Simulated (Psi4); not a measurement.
# wB97M-V/def2-TZVP (core potential, sweep point 3) run of ICl (iodine monochloride)

What is the vertical ionisation energy of ICl (iodine monochloride) at wB97M-V/def2-TZVP (core potential, sweep point 3)? Input form: a Python script.

The results are computed with Psi4 1.11.

## Step 1: The structure to begin with

ICl: 2 atoms, total charge 0, spin state singlet. As SMILES, `ClI`. The coordinates come from a GFN2-xTB relaxation.

Bond lengths: Cl1–I2 2.307 Å.

## Step 2: A single-point energy at wB97M-V/def2-TZVP (core potential, sweep point 3)

The input, run.py:

```python
import psi4

psi4.set_memory('1600 MB')
psi4.set_num_threads(1)
psi4.set_output_file('output.dat', False)

m = psi4.geometry("""
Cl     0.00000000     0.00000000     0.00000000
I      0.00000000     0.00000000     4.35869110
units bohr
symmetry c1
""")

psi4.set_options(dict(puream=True, scf_type='pk', dft_radial_points=99, dft_spherical_points=590))

e = psi4.energy('wb97m-v/def2-TZVP')
print(f'wb97m-v/def2-TZVP energy: {e:.10f} Eh')
```

Run with:

```console
python run.py
```

output.dat:

```text
Psi4 1.11 release

   => Loading Basis Set <=

    Name: DEF2-TZVP
    Role: ORBITAL
    Keyword: BASIS

    !!!  WARNING: ECP capability is in beta. Please check occupations closely.  !!!

         ---------------------------------------------------------
                                   SCF
                              RKS Reference
                        1 Threads,   1525 MiB Core
         ---------------------------------------------------------

  ==> Geometry <==

    Molecular point group: c1
    Full point group: C_inf_v

    Geometry (in Bohr), charge = 0, multiplicity = 1:

       Center              X                  Y                   Z               Mass
    ------------   -----------------  -----------------  -----------------  -----------------
         CL           0.000000000000     0.000000000000    -3.417100338484    34.968852682000
         I            0.000000000000     0.000000000000     0.941590761516   126.904471900000

  Running in c1 symmetry.

  Rotational constants: A = ************  B =      0.11558  C =      0.11558 [cm^-1]
  Rotational constants: A = ************  B =   3465.13155  C =   3465.13155 [MHz]
  Nuclear repulsion =   97.506336248512781

  Charge       = 0
  Multiplicity = 1
  Electrons    = 42
  Nalpha       = 21
  Nbeta        = 21

  ==> Algorithm <==

  SCF Algorithm Type is PK.
  DIIS enabled.
  MOM disabled.
  Fractional occupation disabled.
  Guess Type is SAD.
  Energy threshold   = 1.00e-06
  Density threshold  = 1.00e-06
  Integral threshold = 1.00e-12

  ==> Primary Basis <==

  Basis Set: DEF2-TZVP
    Blend: DEF2-TZVP
    Number of shells: 29
    Number of basis functions: 87
    Number of Cartesian functions: 101
    Spherical Harmonics?: true
    Max angular momentum: 3

  Core potential: DEF2-TZVP
    Number of shells: 4
    Number of ECP primitives: 29
    Number of ECP core electrons: 28
    Max angular momentum: 3

  ==> DFT Potential <==

   => LibXC <=

    Version 7.1.2

   => Composite Functional: WB97M-V <=

    wB97M-V Hyb-GGA Exchange-Correlation Functional

    Deriv               =              1
    GGA                 =           TRUE
    Meta                =           TRUE

    Exchange Hybrid     =           TRUE
    MP2 Hybrid          =          FALSE

   => Exchange-Correlation Functionals <=

    1.0000   wB97M-V exchange-correlation functional

   => Exact (HF) Exchange <=

    0.8500            HF,LR [omega = 0.3000]
    0.1500               HF

   => LibXC Density Thresholds  <==

    XC_HYB_MGGA_XC_WB97M_V:  1.00E-13

   => VV10 Non-Local Parameters <=

    VV10 B              =     6.0000E+00
    VV10 C              =     1.0000E-02

   => Molecular Quadrature <=

    Radial Scheme          =       TREUTLER
    Pruning Scheme         =           NONE
    Nuclear Scheme         =       TREUTLER

    Blocking Scheme        =         OCTREE
    BS radius alpha        =              1
    Pruning alpha          =              1
    Radial Points          =             99
    Spherical Points       =            590
    Total Points           =         106183
    Total Blocks           =            908
    Max Points             =            256
    Max Functions          =             82
    Weights Tolerance      =       1.00E-15

  ==> Integral Setup <==

  Using in-core PK algorithm.
   Calculation information:
      Number of atoms:                   2
      Number of AO shells:              29
      Number of primitives:             58
      Number of atomic orbitals:       101
      Number of basis functions:        87

      Integral cutoff                 1.00e-12
      Number of threads:                 1

  Performing in-core PK
  Using 21986118 doubles for integral storage.
  We computed 85567 shell quartets total.
  Whereas there are 94830 unique shell quartets.

  Computing range-separated integrals for PK
  We computed 85567 wK shell quartets total.
  Whereas there are 94830 wK unique shell quartets.

  ==> DiskJK: Disk-Based J/K Matrices <==

    J tasked:                  Yes
    K tasked:                  Yes
    wK tasked:                 Yes
    Omega:               3.000E-01
    Memory [MiB]:              622
    Schwarz Cutoff:          1E-12

  Cached 100.0% of DFT collocation blocks in 0.510 [GiB].

  Minimum eigenvalue in the overlap matrix is 5.4716885622E-03.
  Reciprocal condition number of the overlap matrix is 1.4365179376E-03.
    Using symmetric orthogonalization.

  ==> Pre-Iterations <==

  SCF Guess: Superposition of Atomic Densities via on-the-fly atomic UHF (no occupation information).

   -------------------------
    Irrep   Nso     Nmo
   -------------------------
     A         87      87
   -------------------------
    Total      87      87
   -------------------------

  ==> Iterations <==

                        Total Energy        Delta E     RMS |[F,P]|

   @RKS iter SAD:  -755.14456022336753   -7.55145e+02   0.00000e+00
   @RKS iter   1:  -757.74475396262972   -2.60019e+00   7.38493e-03 DIIS/ADIIS
   @RKS iter   2:  -757.83122527325236   -8.64713e-02   4.85346e-03 DIIS/ADIIS
   @RKS iter   3:  -757.87565946268603   -4.44342e-02   4.92892e-04 DIIS/ADIIS
   @RKS iter   4:  -757.87629353575539   -6.34073e-04   1.49604e-04 DIIS/ADIIS
   @RKS iter   5:  -757.87640504172225   -1.11506e-04   4.50193e-05 DIIS
   @RKS iter   6:  -757.87641799330299   -1.29516e-05   2.20755e-05 DIIS
   @RKS iter   7:  -757.87642021126248   -2.21796e-06   3.36981e-06 DIIS
   @RKS iter   8:  -757.87642034466899   -1.33407e-07   1.07390e-06 DIIS
   @RKS iter   9:  -757.87642035237798   -7.70899e-09   2.14318e-07 DIIS
  Energy and wave function converged.

  ==> Post-Iterations <==

   Electrons on quadrature grid:
      Ntotal   =   42.0000001619 ; deviation = 1.619e-07

    Orbital Energies [Eh]
    ---------------------

    Doubly Occupied:

       1A   -101.896200     2A     -9.667289     3A     -7.372936
       4A     -7.363153     5A     -7.363153     6A     -7.055035
       7A     -5.069660     8A     -5.050494     9A     -5.050494
      10A     -2.087933    11A     -2.081829    12A     -2.081829
      13A     -2.065840    14A     -2.065839    15A     -0.977542
      16A     -0.811128    17A     -0.508193    18A     -0.468700
      19A     -0.468700    20A     -0.365361    21A     -0.365361

    Virtual:

      22A     -0.046783    23A      0.194057    24A      0.218020
      25A      0.218020    26A      0.274150    27A      0.274150
      28A      0.279076    29A      0.279077    30A      0.283668
      31A      0.382306    32A      0.438133    33A      0.438133
      34A      0.495185    35A      0.523100    36A      0.523102
      37A      0.598734    38A      0.598734    39A      0.600837
      40A      0.931519    41A      0.935999    42A      0.936000
      43A      0.951386    44A      0.951386    45A      0.995172
      46A      0.995172    47A      1.087400    48A      1.206952
      49A      1.206952    50A      1.418461    51A      1.428830
      52A      1.428831    53A      1.446805    54A      1.456010
      55A      1.456010    56A      1.827796    57A      1.827810
      58A      1.902782    59A      1.902782    60A      1.962318
      61A      2.155066    62A      2.155069    63A      2.166880
      64A      2.166880    65A      2.239330    66A      2.239330
      67A      2.291899    68A      2.294407    69A      2.294407
      70A      2.625846    71A      3.136632    72A      3.136636
      73A      3.140864    74A      3.140864    75A      3.245585
      76A      3.245585    77A      3.519251    78A      4.177151
      79A     10.852987    80A     10.852987    81A     11.039378
      82A     24.758726    83A     34.711222    84A     34.711222
      85A     34.795433    86A     42.815978    87A    118.124185

    Final Occupation by Irrep:
              A
    DOCC [    21 ]
    NA   [    21 ]
    NB   [    21 ]

  @RKS Final Energy:  -757.87642035237798

   => Energetics <=

    Nuclear Repulsion Energy =             97.5063362485127811
    One-Electron Energy =               -1347.2753848426439163
    Two-Electron Energy =                 529.3268682498356839
    DFT Exchange-Correlation Energy =     -37.6005685879520115
    Empirical Dispersion Energy =           0.0000000000000000
    VV10 Nonlocal Energy =                  0.1663285798695157
    Total Energy =                       -757.8764203523779770

Computation Completed

Properties will be evaluated at   0.000000,   0.000000,   0.000000 [a0]

Properties computed using the SCF density matrix

 Multipole Moments:

 ------------------------------------------------------------------------------------
     Multipole            Electronic (a.u.)      Nuclear  (a.u.)        Total (a.u.)
 ------------------------------------------------------------------------------------

 L = 1.  Multiply by 2.5417464519 to convert [e a0] to [Debye]
 Dipole X            :          0.0000003            0.0000000            0.0000003
 Dipole Y            :         -0.0000000            0.0000000           -0.0000000
 Dipole Z            :         35.0217790          -34.5509367            0.4708422
 Magnitude           :                                                    0.4708422

 ------------------------------------------------------------------------------------

	total time  =         25 seconds =       0.42 minutes
```

On the terminal:

```text
wb97m-v/def2-TZVP energy: -757.8764203524 Eh
```

Wall time 27 s (1 thread of Intel Xeon at 2.50GHz (Skylake/Cascade Lake), shared host); peak memory 0.92 GiB.

(Part 1 of 2 ends here.)
